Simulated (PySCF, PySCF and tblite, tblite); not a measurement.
# C₅H₇NO: a scan of pseudorotation, part 3 of 3

PySCF and tblite. Atoms count from 0. The steps go on from the part before.

## (14) Couplings, coordinate held at 0: B3LYP/6-31G*+pcJ-1

The job: settings as JSON, then the geometry in Å.

```
{"job": {"kind": "j", "xc": "B3LYP", "basis": {"default": "6-31G*", "H": "pcJ-1"}, "nuclei": ["H"], "every": 4, "pop": false}, "charge": 0, "multiplicity": 1}
N      2.853969    -1.280524     0.227486
C      1.771627    -0.954070     0.395971
C      0.407825    -0.534370     0.591531
C      0.259894     0.994973     0.439156
C     -0.945162     1.117907    -0.501815
O     -0.876497    -0.013796    -1.338249
C     -0.522590    -1.098565    -0.519934
H      0.081037    -0.878266     1.576828
H      0.098373     1.495043     1.391201
H      1.149054     1.413123    -0.034278
H     -0.917032     2.004387    -1.134492
H     -1.883410     1.109852     0.074089
H     -0.035032    -1.848337    -1.146356
H     -1.416869    -1.541743    -0.057732
```

The log of the run:

```text
coarse grid: 11920 points
cycle   1  E = -324.6394449030  dE =  1.028e+00  |g| = 6.957e-01  |ddm| = 3.540e+00
cycle   2  E = -324.3696090580  dE =  2.698e-01  |g| = 1.330e+00  |ddm| = 1.919e+00
cycle   3  E = -324.7333967380  dE = -3.638e-01  |g| = 2.106e-01  |ddm| = 1.357e+00
cycle   4  E = -324.7419615254  dE = -8.565e-03  |g| = 9.200e-02  |ddm| = 2.282e-01
cycle   5  E = -324.7436343238  dE = -1.673e-03  |g| = 2.016e-02  |ddm| = 8.850e-02
cycle   6  E = -324.7437225358  dE = -8.821e-05  |g| = 5.715e-03  |ddm| = 2.202e-02
cycle   7  E = -324.7437296860  dE = -7.150e-06  |g| = 9.147e-04  |ddm| = 5.353e-03
final grid: 115848 points
cycle   8  E = -324.6894618510  dE = -3.335e-05  |g| = 6.185e-03  |ddm| = 2.338e-02
cycle   9  E = -324.6894542742  dE =  7.577e-06  |g| = 8.556e-03  |ddm| = 1.196e-02
cycle  10  E = -324.6894707192  dE = -1.644e-05  |g| = 1.713e-03  |ddm| = 7.366e-03
cycle  11  E = -324.6894713012  dE = -5.820e-07  |g| = 4.975e-04  |ddm| = 1.747e-03
cycle  12  E = -324.6894713489  dE = -4.776e-08  |g| = 1.681e-04  |ddm| = 4.497e-04
cycle  13  E = -324.6894713543  dE = -5.402e-09  |g| = 4.321e-05  |ddm| = 1.660e-04
cycle  14  E = -324.6894713547  dE = -3.835e-10  |g| = 7.899e-06  |ddm| = 4.874e-05
converged SCF energy = -324.6894713547

Indirect spin-spin couplings (Hz)
  i      j    bonds     total        FC       PSO       DSO        SD
  7 H    8 H    3     11.442    11.183    -0.245     0.504         -
  7 H    9 H    3      7.983     8.669     1.560    -2.246         -
  7 H   10 H    4     -1.313    -0.710     1.375    -1.978         -
  7 H   11 H    4     -0.172    -0.182     0.055    -0.045         -
  7 H   12 H    3      2.612     3.106     1.169    -1.663         -
  7 H   13 H    3     10.689    10.306    -0.457     0.840         -
  8 H    9 H    2    -13.144   -12.812     1.829    -2.161         -
  8 H   10 H    3      0.237     0.630     0.900    -1.292         -
  8 H   11 H    3      6.351     6.201    -0.088     0.239         -
  8 H   12 H    4     -1.067    -0.439     1.466    -2.094         -
  8 H   13 H    4     -0.693    -0.370     0.764    -1.087         -
  9 H   10 H    3      8.759     8.613    -0.115     0.261         -
  9 H   11 H    3     11.360    12.214     1.696    -2.550         -
  9 H   12 H    4     -0.338     0.006     0.732    -1.076         -
  9 H   13 H    4     -0.879    -0.256     1.480    -2.103         -
 10 H   11 H    2     -9.312    -8.872     1.730    -2.170         -
 10 H   12 H    4     -0.404     0.238     1.452    -2.094         -
 10 H   13 H    4     -1.465    -0.758     1.445    -2.153         -
 11 H   12 H    4     -1.524    -0.810     1.469    -2.183         -
 11 H   13 H    4      0.256     0.038    -0.545     0.762         -
 12 H   13 H    2    -10.146    -9.777     1.650    -2.018         -
```

It took 14 s on 1 thread of INTEL XEON PLATINUM 8581C at 2.30GHz, shared host; peak memory 0.83 GiB.

This run: HOMO -7.38 eV, LUMO 0.40 eV; dipole 3.95 D.

## (15) Couplings, coordinate held at 72: B3LYP/6-31G*+pcJ-1

The job: settings as JSON, then the geometry in Å.

```
{"job": {"kind": "j", "xc": "B3LYP", "basis": {"default": "6-31G*", "H": "pcJ-1"}, "nuclei": ["H"], "every": 4, "pop": false}, "charge": 0, "multiplicity": 1}
N      2.793192    -0.828019    -0.508327
C      1.766607    -0.721155    -0.017774
C      0.471354    -0.573031     0.601664
C      0.053452     0.905933     0.656284
C     -0.695358     1.108819    -0.671710
O     -0.932233    -0.170779    -1.239643
C     -0.634008    -1.164284    -0.292471
H      0.498567    -1.042168     1.588300
H     -0.611712     1.067796     1.504691
H      0.908589     1.573494     0.748285
H     -0.105096     1.680257    -1.394264
H     -1.650113     1.624875    -0.513153
H     -0.325582    -2.062121    -0.832367
H     -1.517132    -1.396132     0.323494
```

The log of the run:

```text
coarse grid: 11920 points
cycle   1  E = -324.6372582526  dE =  1.024e+00  |g| = 7.007e-01  |ddm| = 3.536e+00
cycle   2  E = -324.3678069488  dE =  2.695e-01  |g| = 1.332e+00  |ddm| = 1.909e+00
cycle   3  E = -324.7323574075  dE = -3.646e-01  |g| = 2.155e-01  |ddm| = 1.344e+00
cycle   4  E = -324.7413685761  dE = -9.011e-03  |g| = 9.225e-02  |ddm| = 2.308e-01
cycle   5  E = -324.7430417942  dE = -1.673e-03  |g| = 2.038e-02  |ddm| = 8.741e-02
cycle   6  E = -324.7431319198  dE = -9.013e-05  |g| = 5.763e-03  |ddm| = 2.208e-02
cycle   7  E = -324.7431391655  dE = -7.246e-06  |g| = 8.761e-04  |ddm| = 5.386e-03
final grid: 115848 points
cycle   8  E = -324.6887854245  dE = -3.281e-05  |g| = 6.757e-03  |ddm| = 2.380e-02
cycle   9  E = -324.6887767260  dE =  8.699e-06  |g| = 9.236e-03  |ddm| = 1.309e-02
cycle  10  E = -324.6887961338  dE = -1.941e-05  |g| = 1.859e-03  |ddm| = 8.071e-03
cycle  11  E = -324.6887968174  dE = -6.836e-07  |g| = 5.281e-04  |ddm| = 1.842e-03
cycle  12  E = -324.6887968718  dE = -5.441e-08  |g| = 1.739e-04  |ddm| = 4.734e-04
cycle  13  E = -324.6887968775  dE = -5.789e-09  |g| = 4.301e-05  |ddm| = 1.714e-04
cycle  14  E = -324.6887968779  dE = -3.714e-10  |g| = 7.979e-06  |ddm| = 4.730e-05
converged SCF energy = -324.6887968779

Indirect spin-spin couplings (Hz)
  i      j    bonds     total        FC       PSO       DSO        SD
  7 H    8 H    3      9.461     9.231    -0.184     0.414         -
  7 H    9 H    3      0.288     0.639     0.897    -1.248         -
  7 H   10 H    4     -1.276    -0.674     1.424    -2.025         -
  7 H   11 H    4     -0.875    -0.421     1.118    -1.572         -
  7 H   12 H    3      0.162     0.437     0.793    -1.067         -
  7 H   13 H    3      5.467     5.234    -0.147     0.381         -
  8 H    9 H    2    -13.466   -13.128     1.844    -2.181         -
  8 H   10 H    3      8.624     9.398     1.529    -2.304         -
  8 H   11 H    3     11.851    11.620    -0.320     0.551         -
  8 H   12 H    4     -0.902    -0.293     1.341    -1.951         -
  9 H   10 H    3      9.592     9.352    -0.270     0.510         -
  9 H   11 H    3      2.158     2.674     1.116    -1.632         -
  9 H   12 H    4      0.509     1.088     1.349    -1.927         -
  9 H   13 H    4     -0.782    -0.208     1.362    -1.936         -
 10 H   11 H    2     -9.127    -8.727     1.716    -2.117         -
 10 H   12 H    4     -1.251    -0.701     1.190    -1.741         -
 10 H   13 H    4     -0.870    -0.135     1.586    -2.321         -
 11 H   12 H    4     -1.346    -0.642     1.538    -2.242         -
 12 H   13 H    2     -9.372    -8.992     1.654    -2.035         -
```

It took 13 s on 1 thread of INTEL XEON PLATINUM 8581C at 2.30GHz, shared host; peak memory 0.84 GiB.

Key values: HOMO -7.17 eV, LUMO 0.38 eV; dipole 4.09 D.

## (16) Couplings, coordinate held at 144.1: B3LYP/6-31G*+pcJ-1

The job: settings as JSON, then the geometry in Å.

```
{"job": {"kind": "j", "xc": "B3LYP", "basis": {"default": "6-31G*", "H": "pcJ-1"}, "nuclei": ["H"], "every": 4, "pop": false}, "charge": 0, "multiplicity": 1}
N      2.757131    -0.757384    -0.527282
C      1.737140    -0.674135    -0.018379
C      0.443839    -0.549789     0.610112
C      0.023040     0.927115     0.682241
C     -0.678162     1.093589    -0.664023
O     -1.381605    -0.113783    -0.871832
C     -0.660626    -1.174800    -0.276923
H      0.490693    -1.023704     1.593514
H     -0.681821     1.072998     1.500957
H      0.867526     1.601825     0.803801
H      0.063303     1.244571    -1.462706
H     -1.402995     1.907541    -0.686654
H     -0.226453    -1.818247    -1.053841
H     -1.361152    -1.769251     0.318115
```

The log of the run:

```text
coarse grid: 11920 points
cycle   1  E = -324.6389024875  dE =  1.029e+00  |g| = 7.002e-01  |ddm| = 3.524e+00
cycle   2  E = -324.3705216449  dE =  2.684e-01  |g| = 1.332e+00  |ddm| = 1.916e+00
cycle   3  E = -324.7328311384  dE = -3.623e-01  |g| = 2.188e-01  |ddm| = 1.348e+00
cycle   4  E = -324.7422729506  dE = -9.442e-03  |g| = 8.903e-02  |ddm| = 2.308e-01
cycle   5  E = -324.7438319734  dE = -1.559e-03  |g| = 2.001e-02  |ddm| = 8.666e-02
cycle   6  E = -324.7439194025  dE = -8.743e-05  |g| = 5.598e-03  |ddm| = 2.225e-02
cycle   7  E = -324.7439262121  dE = -6.810e-06  |g| = 9.073e-04  |ddm| = 5.344e-03
final grid: 115848 points
cycle   8  E = -324.6891276491  dE = -3.546e-05  |g| = 6.831e-03  |ddm| = 2.591e-02
cycle   9  E = -324.6891175332  dE =  1.012e-05  |g| = 9.668e-03  |ddm| = 1.342e-02
cycle  10  E = -324.6891382737  dE = -2.074e-05  |g| = 2.013e-03  |ddm| = 8.572e-03
cycle  11  E = -324.6891390938  dE = -8.201e-07  |g| = 5.015e-04  |ddm| = 1.930e-03
cycle  12  E = -324.6891391420  dE = -4.818e-08  |g| = 1.792e-04  |ddm| = 4.694e-04
cycle  13  E = -324.6891391481  dE = -6.132e-09  |g| = 4.122e-05  |ddm| = 1.734e-04
cycle  14  E = -324.6891391485  dE = -3.499e-10  |g| = 7.714e-06  |ddm| = 4.755e-05
converged SCF energy = -324.6891391485

Indirect spin-spin couplings (Hz)
  i      j    bonds     total        FC       PSO       DSO        SD
  7 H    8 H    3      9.499     9.288    -0.151     0.362         -
  7 H    9 H    3      0.224     0.558     0.863    -1.196         -
  7 H   10 H    4     -1.076    -0.485     1.394    -1.985         -
  7 H   12 H    3      1.957     2.401     1.092    -1.535         -
  7 H   13 H    3      9.290     8.991    -0.293     0.592         -
  8 H    9 H    2    -12.654   -12.291     1.865    -2.228         -
  8 H   10 H    3     11.796    12.690     1.762    -2.656         -
  8 H   11 H    3      7.490     7.431     0.021     0.038         -
  8 H   12 H    4     -0.951    -0.326     1.433    -2.058         -
  9 H   10 H    3      4.833     4.680    -0.078     0.231         -
  9 H   11 H    3      0.001     0.325     0.780    -1.104         -
  9 H   12 H    4     -0.583    -0.063     1.222    -1.742         -
  9 H   13 H    4     -1.148    -0.556     1.398    -1.990         -
 10 H   11 H    2     -9.261    -8.852     1.692    -2.101         -
 10 H   13 H    4     -0.950    -0.216     1.577    -2.311         -
 11 H   12 H    4     -1.380    -0.681     1.524    -2.224         -
 11 H   13 H    4     -1.199    -0.628     1.232    -1.803         -
 12 H   13 H    2     -9.974    -9.625     1.643    -1.992         -
```

Run time: 14 s. Hardware: 1 thread of INTEL XEON PLATINUM 8581C at 2.30GHz, shared host; peak memory 0.79 GiB.

This run: HOMO -7.19 eV, LUMO 0.37 eV; dipole 3.32 D.

## (17) Couplings, coordinate held at 215.9: B3LYP/6-31G*+pcJ-1

The job: settings as JSON, then the geometry in Å.

```
{"job": {"kind": "j", "xc": "B3LYP", "basis": {"default": "6-31G*", "H": "pcJ-1"}, "nuclei": ["H"], "every": 4, "pop": false}, "charge": 0, "multiplicity": 1}
N      2.829673    -1.344269     0.281988
C      1.748335    -1.006382     0.434111
C      0.390589    -0.564368     0.602397
C      0.246001     0.967761     0.468611
C     -0.966522     1.133289    -0.472191
O     -1.576193    -0.135763    -0.582752
C     -0.543121    -1.082183    -0.515909
H      0.024748    -0.905179     1.575511
H      0.067211     1.427426     1.438739
H      1.141679     1.412929     0.036582
H     -0.635895     1.476854    -1.462848
H     -1.717213     1.824768    -0.088491
H      0.006036    -1.133563    -1.468772
H     -0.982101    -2.055575    -0.297786
```

The log of the run:

```text
coarse grid: 11920 points
cycle   1  E = -324.6440014835  dE =  1.021e+00  |g| = 6.878e-01  |ddm| = 3.548e+00
cycle   2  E = -324.3862576602  dE =  2.577e-01  |g| = 1.309e+00  |ddm| = 2.035e+00
cycle   3  E = -324.7343786603  dE = -3.481e-01  |g| = 2.134e-01  |ddm| = 1.439e+00
cycle   4  E = -324.7433315268  dE = -8.953e-03  |g| = 8.845e-02  |ddm| = 2.246e-01
cycle   5  E = -324.7448848787  dE = -1.553e-03  |g| = 1.946e-02  |ddm| = 8.909e-02
cycle   6  E = -324.7449679313  dE = -8.305e-05  |g| = 5.498e-03  |ddm| = 2.270e-02
cycle   7  E = -324.7449745317  dE = -6.600e-06  |g| = 9.756e-04  |ddm| = 5.201e-03
final grid: 115848 points
cycle   8  E = -324.6906870819  dE = -3.297e-05  |g| = 6.555e-03  |ddm| = 2.267e-02
cycle   9  E = -324.6906787485  dE =  8.333e-06  |g| = 9.024e-03  |ddm| = 1.277e-02
cycle  10  E = -324.6906970637  dE = -1.832e-05  |g| = 1.759e-03  |ddm| = 8.030e-03
cycle  11  E = -324.6906976624  dE = -5.987e-07  |g| = 5.404e-04  |ddm| = 1.849e-03
cycle  12  E = -324.6906977199  dE = -5.754e-08  |g| = 1.675e-04  |ddm| = 4.780e-04
cycle  13  E = -324.6906977252  dE = -5.321e-09  |g| = 4.713e-05  |ddm| = 1.773e-04
cycle  14  E = -324.6906977257  dE = -4.690e-10  |g| = 7.926e-06  |ddm| = 5.411e-05
converged SCF energy = -324.6906977257

Indirect spin-spin couplings (Hz)
  i      j    bonds     total        FC       PSO       DSO        SD
  7 H    8 H    3     13.318    12.993    -0.361     0.687         -
  7 H    9 H    3      7.749     8.434     1.557    -2.242         -
  7 H   10 H    4     -0.958    -0.349     1.468    -2.077         -
  7 H   11 H    4     -0.529    -0.225     0.689    -0.993         -
  7 H   12 H    3     10.275    11.067     1.713    -2.505         -
  7 H   13 H    3      8.539     8.311    -0.146     0.373         -
  8 H    9 H    2    -13.606   -13.290     1.825    -2.141         -
  8 H   10 H    3      7.603     8.336     1.484    -2.216         -
  8 H   11 H    3     10.507    10.316    -0.201     0.393         -
  8 H   12 H    4     -0.973    -0.370     1.433    -2.037         -
  9 H   10 H    3     10.961    10.661    -0.391     0.691         -
  9 H   11 H    3      2.874     3.441     1.186    -1.753         -
  9 H   12 H    4     -0.199    -0.186     0.049    -0.062         -
  9 H   13 H    4     -1.170    -0.540     1.403    -2.032         -
 10 H   11 H    2     -9.442    -9.014     1.738    -2.166         -
 10 H   12 H    4      0.297     0.052    -0.597     0.843         -
 10 H   13 H    4     -1.521    -0.820     1.434    -2.136         -
 11 H   12 H    4     -1.474    -0.758     1.467    -2.184         -
 11 H   13 H    4     -0.420     0.232     1.471    -2.122         -
 12 H   13 H    2     -9.555    -9.187     1.638    -2.005         -
```

Run time: 14 s. Hardware: 1 thread of INTEL XEON PLATINUM 8581C at 2.30GHz, shared host; peak memory 0.79 GiB.

In short: HOMO -7.45 eV, LUMO 0.52 eV; dipole 2.94 D.

## (18) Couplings, coordinate held at 288: B3LYP/6-31G*+pcJ-1

The job: settings as JSON, then the geometry in Å.

```
{"job": {"kind": "j", "xc": "B3LYP", "basis": {"default": "6-31G*", "H": "pcJ-1"}, "nuclei": ["H"], "every": 4, "pop": false}, "charge": 0, "multiplicity": 1}
N      2.747403    -1.481854     0.704410
C      1.685247    -1.062804     0.654914
C      0.354616    -0.521882     0.573740
C      0.334220     0.983786     0.268332
C     -1.052852     1.145154    -0.353033
O     -1.362732    -0.079258    -1.000265
C     -0.439009    -1.080179    -0.622599
H     -0.174437    -0.729260     1.510461
H      0.471575     1.599882     1.154174
H      1.112838     1.223631    -0.457765
H     -1.093989     1.949649    -1.091792
H     -1.808948     1.339528     0.420710
H      0.236434    -1.292569    -1.463901
H     -0.987888    -1.993142    -0.374682
```

The log of the run:

```text
coarse grid: 11920 points
cycle   1  E = -324.6417356501  dE =  1.021e+00  |g| = 6.973e-01  |ddm| = 3.553e+00
cycle   2  E = -324.3795646162  dE =  2.622e-01  |g| = 1.322e+00  |ddm| = 1.947e+00
cycle   3  E = -324.7342740120  dE = -3.547e-01  |g| = 2.197e-01  |ddm| = 1.377e+00
cycle   4  E = -324.7437872768  dE = -9.513e-03  |g| = 8.865e-02  |ddm| = 2.323e-01
cycle   5  E = -324.7453455766  dE = -1.558e-03  |g| = 1.925e-02  |ddm| = 8.945e-02
cycle   6  E = -324.7454270270  dE = -8.145e-05  |g| = 5.463e-03  |ddm| = 2.182e-02
cycle   7  E = -324.7454335817  dE = -6.555e-06  |g| = 9.104e-04  |ddm| = 5.170e-03
final grid: 115848 points
cycle   8  E = -324.6901424442  dE = -3.430e-05  |g| = 6.495e-03  |ddm| = 2.591e-02
cycle   9  E = -324.6901341349  dE =  8.309e-06  |g| = 8.966e-03  |ddm| = 1.256e-02
cycle  10  E = -324.6901521957  dE = -1.806e-05  |g| = 1.844e-03  |ddm| = 7.929e-03
cycle  11  E = -324.6901528646  dE = -6.689e-07  |g| = 5.388e-04  |ddm| = 1.906e-03
cycle  12  E = -324.6901529223  dE = -5.770e-08  |g| = 1.598e-04  |ddm| = 4.850e-04
cycle  13  E = -324.6901529270  dE = -4.746e-09  |g| = 4.757e-05  |ddm| = 1.611e-04
cycle  14  E = -324.6901529275  dE = -4.814e-10  |g| = 7.950e-06  |ddm| = 5.354e-05
converged SCF energy = -324.6901529275

Indirect spin-spin couplings (Hz)
  i      j    bonds     total        FC       PSO       DSO        SD
  7 H    8 H    3      7.595     7.431    -0.043     0.207         -
  7 H    9 H    3     12.493    13.293     1.801    -2.601         -
  7 H   10 H    4     -1.025    -0.424     1.336    -1.936         -
  7 H   12 H    3     10.817    11.612     1.709    -2.503         -
  7 H   13 H    3      9.486     9.256    -0.184     0.415         -
  8 H    9 H    2    -12.966   -12.641     1.826    -2.151         -
  8 H   10 H    3      0.200     0.589     0.892    -1.282         -
  8 H   11 H    3      6.219     6.075    -0.072     0.217         -
  8 H   12 H    4     -1.099    -0.520     1.340    -1.918         -
  9 H   10 H    3      9.521     9.385    -0.135     0.272         -
  9 H   11 H    3     11.805    12.671     1.702    -2.568         -
  9 H   13 H    4     -0.957    -0.336     1.361    -1.982         -
 10 H   11 H    2     -8.959    -8.546     1.728    -2.141         -
 10 H   12 H    4     -0.866    -0.481     0.756    -1.141         -
 10 H   13 H    4     -0.952    -0.234     1.598    -2.315         -
 11 H   13 H    4     -0.873    -0.485     0.776    -1.163         -
 12 H   13 H    2     -9.203    -8.863     1.627    -1.967         -
```

Run time: 14 s. Hardware: 1 thread of INTEL XEON PLATINUM 8581C at 2.30GHz, shared host; peak memory 0.79 GiB.

Key values: HOMO -7.16 eV, LUMO 0.52 eV; dipole 3.06 D.

## (19) The scan in numbers

The job: settings as JSON, then the geometry in Å.

```
{"job": {"smiles": "N#CC1CCOC1", "charge": 0, "mult": 1, "motion": "pseudorotation", "what": "5-membered ring", "atoms": [2, 3, 4, 5, 6], "ring": [2, 3, 4, 5, 6], "study": "scan", "drives": [{"terms": [["phase", [2, 3, 4, 5, 6], 1]], "values": [0, 18, 36, 54, 72, 90, 108, 126, 144, 162, 180, 198, 216, 234, 252, 270, 288, 306, 324, 342], "periodic": true}], "seed": 890, "jobs": [{"kind": "nmr", "xc": "revPBE", "basis": "pcSseg-1", "every": 2}, {"kind": "j", "xc": "B3LYP", "basis": {"default": "6-31G*", "H": "pcJ-1"}, "nuclei": ["H"], "every": 4}], "xc": "revPBE", "basis": "pcSseg-1", "kind": "scan"}, "charge": 0, "multiplicity": 1}
N      2.819423    -1.149768    -0.094323
C      1.751013    -0.902743     0.228415
C      0.403217    -0.571469     0.611156
C      0.162117     0.955776     0.598305
C     -0.840024     1.131406    -0.552166
O     -1.564336    -0.076379    -0.605438
C     -0.623606    -1.103338    -0.426643
H      0.210697    -0.992926     1.601231
H     -0.277629     1.274913     1.542125
H      1.079096     1.517486     0.428627
H     -0.306524     1.296299    -1.500119
H     -1.550728     1.941229    -0.391143
H     -0.111106    -1.326797    -1.375091
H     -1.152287    -1.994162    -0.087103
```

The log of the run:

```text
coordinate    xTB      DFT (kcal/mol)
     0.00    0.251    0.548
    17.90    0.347        -
    35.90    0.605    0.736
    53.90    0.861        -
    72.00    0.994    0.789
    90.00    0.991        -
   108.00    0.887    0.816
   126.10    0.687        -
   144.10    0.428    0.628
   162.10    0.165        -
   180.00    0.000    0.133
   198.00    0.006        -
   215.90    0.153    0.000
   233.90    0.367        -
   251.90    0.567    0.179
   270.00    0.715        -
   288.00    0.786    0.478
   306.00    0.745        -
   324.10    0.584    0.605
   342.10    0.370        -
```

Shieldings (ppm) of atoms that vary much, hydrogens weighed ten times:

```
coordinate (°)  DFT energy (kcal/mol)     O5    H12    H11    H13    H10
           0.0                   0.55  246.9  27.18  28.14  27.69  27.29
          35.9                   0.74  248.4  27.18  27.85  27.94  27.20
          72.0                   0.79  265.4  27.15  27.43  27.71  27.17
         108.0                   0.82  276.4  27.10  27.29  27.41  27.20
         144.1                   0.63  267.2  27.27  27.39  27.28  27.53
         180.0                   0.13  246.8  27.71  27.43  27.16  27.90
         215.9                   0.00  246.9  28.03  27.39  27.27  27.69
         251.9                   0.18  264.4  27.85  27.46  27.28  27.36
         288.0                   0.48  274.8  27.53  27.55  27.19  27.26
         324.1                   0.60  263.6  27.36  27.85  27.30  27.33
```

Couplings (Hz) that vary most among those listed at every point:

```
coordinate (°)  H7–H9  H9–H11  H8–H10  H7–H12  H9–H10  H7–H8
           0.0    8.0    11.4     0.2     2.6     8.8   11.4
          72.0    0.3     2.2     8.6     0.2     9.6    9.5
         144.1    0.2     0.0    11.8     2.0     4.8    9.5
         215.9    7.7     2.9     7.6    10.3    11.0   13.3
         288.0   12.5    11.8     0.2    10.8     9.5    7.6
```

## (20) Outcome

What follows sums up all 3 parts.

```
                   quantity                        value
energy range along the scan  DFT 0.82, xTB 0.99 kcal/mol
             range of σ(O5)           246.8 to 276.4 ppm
```

The coupling H7–H9 swings from 0.2 to 12.5 Hz along the coordinate. The DFT energy changes by 0.82 kcal/mol over the points computed, against kT of 0.59 kcal/mol at 298 K.

Hardware used for the timed runs behind this: one thread of Intel Xeon Platinum 8581C. The machines were shared with other jobs.
